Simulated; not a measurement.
# C, 8 atoms: a single-point run with an active space on a GPU

Wanted: the ground state of C in a cell of 8 atoms at the typed geometry, followed by an active space; the run's time is noted too.

Computed with a development build (DFT, PBE, PAW hard, scalar-relativistic, unless a step's input says otherwise).

**1. The structure to begin with**

Symmetry: R3m, No. 160, trigonal system. Conventional cell: a = 5.044 Å, b = 5.044 Å, c = 6.178 Å, α = 90.00°, β = 90.00°, γ = 120.00°. Around C (site symmetry 3m) lie 4 C at 1.54 to 1.55 Å. Around C (site symmetry 3m) lie 4 C at 1.54 Å. C (site symmetry m) is surrounded by 4 C at 1.54 Å.

The space group R3m holds at a tolerance of 0.01 Å; at 0.001 Å the coordinates give P1. 

Coordinates:

```
C
1.0
     3.56700    0.00000    0.00000
     0.00000    3.56700    0.00000
     0.00000    0.00000    3.56700
C
8
Direct
  0.00224 0.00135 0.00101
  0.25000 0.25000 0.25000
  0.00000 0.50000 0.50000
  0.25000 0.75000 0.75000
  0.50000 0.00000 0.50000
  0.75000 0.25000 0.75000
  0.50000 0.50000 0.00000
  0.75000 0.75000 0.25000
```

**2. Running it**

Contents of input.yaml:

```yaml
crystal:
  lattice:
    - [3.5670, 0.0000, 0.0000]
    - [0.0000, 3.5670, 0.0000]
    - [0.0000, 0.0000, 3.5670]
  atoms:
    - { symbol: C, position: [0.00224278, 0.00134567, 0.00100925] }
    - { symbol: C, position: [0.25000000, 0.25000000, 0.25000000] }
    - { symbol: C, position: [0.00000000, 0.50000000, 0.50000000] }
    - { symbol: C, position: [0.25000000, 0.75000000, 0.75000000] }
    - { symbol: C, position: [0.50000000, 0.00000000, 0.50000000] }
    - { symbol: C, position: [0.75000000, 0.25000000, 0.75000000] }
    - { symbol: C, position: [0.50000000, 0.50000000, 0.00000000] }
    - { symbol: C, position: [0.75000000, 0.75000000, 0.25000000] }
  symmetry: { detect: false }
kpoints: { mp_grid: { grid: [1, 1, 1], shift: [0.5, 0.5, 0.5] } }
hamiltonian: { xc: pbe, pseudopotentials: { kind: paw, source: dft } }
scf: { max_iter: 300, convergence: { dr2_threshold: 1.0e-9 eV }, occupations: { method: fixed } }
output: { active_space: { virtuals_per_pair: 4 } }
```

Run with:

```bash
$ dft run input.yaml --threads 11 --events-out ev
```

The run wrote its events to ev, one JSON record a line, each with the seconds since the start. This is an excerpt: events on set-up of hardware, phases and memory, routine notices, empty fields, the tables of k points, levels and occupations and some bookkeeping fields are left out, and numbers are rounded. The stream was stored slimmed: long arrays are kept only as their count, sum of squares and largest size, and of events that repeat many times not all were kept.

ev, shortened:

```text
{"event":"step_started","wall_s":0.022,"data":{"kind":"scf"}}
{"event":"scf_started","wall_s":0.309,"data":{"index":0,"role":"production"}}
{"event":"scf_iter","wall_s":0.416,"data":{"iter":1,"output_side_evaluated":false,"harris_foulkes_ev":-2000.253752,"e_count_term_ev":0.0,"delta":0.165578,"dr2_ev":8.800357,"dr2_onsite_ev":0.842948,"dr2_onsite_gated":true,"dr2_pauli_tau_gated":false,"ethr_ev":0.02753,"mixer_reset":false}}
[...]
{"event":"active_space/block","wall_s":0.616,"data":{"step":"correlated_levels","done":0,"total":256}}
{"event":"active_space/block","wall_s":2.241,"data":{"step":"negative_factors","done":111}}
{"event":"finished","wall_s":2.263,"data":{"n_iterations":9,"converged":true,"free_energy_ev":-1996.58865,"memory":{"peak_rss_gib":1.537415}}}
{"event":"device_alloc_peak","wall_s":2.330,"data":{"alloc_peak_gib":[1.05628]}}
{"event":"step_finished","wall_s":2.331,"data":{"kind":"scf"}}
```

Wall time 3.1 s (1 × NVIDIA GB300 with 11 threads of Arm Neoverse V2 (Grace), shared host); peak host memory 1.5 GiB. GPU memory at its peak: 1.1 GiB.

**3. What the events give**

Residual in the first SCF:

pass, log10 dr2 and a bar:
```
        1        0.9 ##############################
        2        0.4 #############################
        3       -1.8 ######################
        4       -3.5 #################
        5       -4.7 ##############
        6       -6.2 ##########
        7       -7.6 ######
        8       -8.2 ####
        9       -9.7
```

The clock, by part of the run:

| stage | seconds | share (%) |
| --- | --- | --- |
| start-up | 0.31 | 13 |
| first SCF | 0.27 | 12 |
| all after it | 1.7 | 75 |

**4. What came out**

| quantity | value |
| --- | --- |
| time per pass of the first SCF | 0.03 s |
| free energy | -1996.5886 eV (-249.5736 eV/atom) |
| electrons solved for | 32 |
| SCF passes in all | 9 |
| wall time | 3.1 s (1 × NVIDIA GB300 with 11 threads of Arm Neoverse V2 (Grace), shared host) |

What this shows: Of the time up to the last event, 75 % went to the work after the first SCF (an active space). The k sampling stands for a supercell only 4 Å thick at its thinnest, so the values belong to these settings.
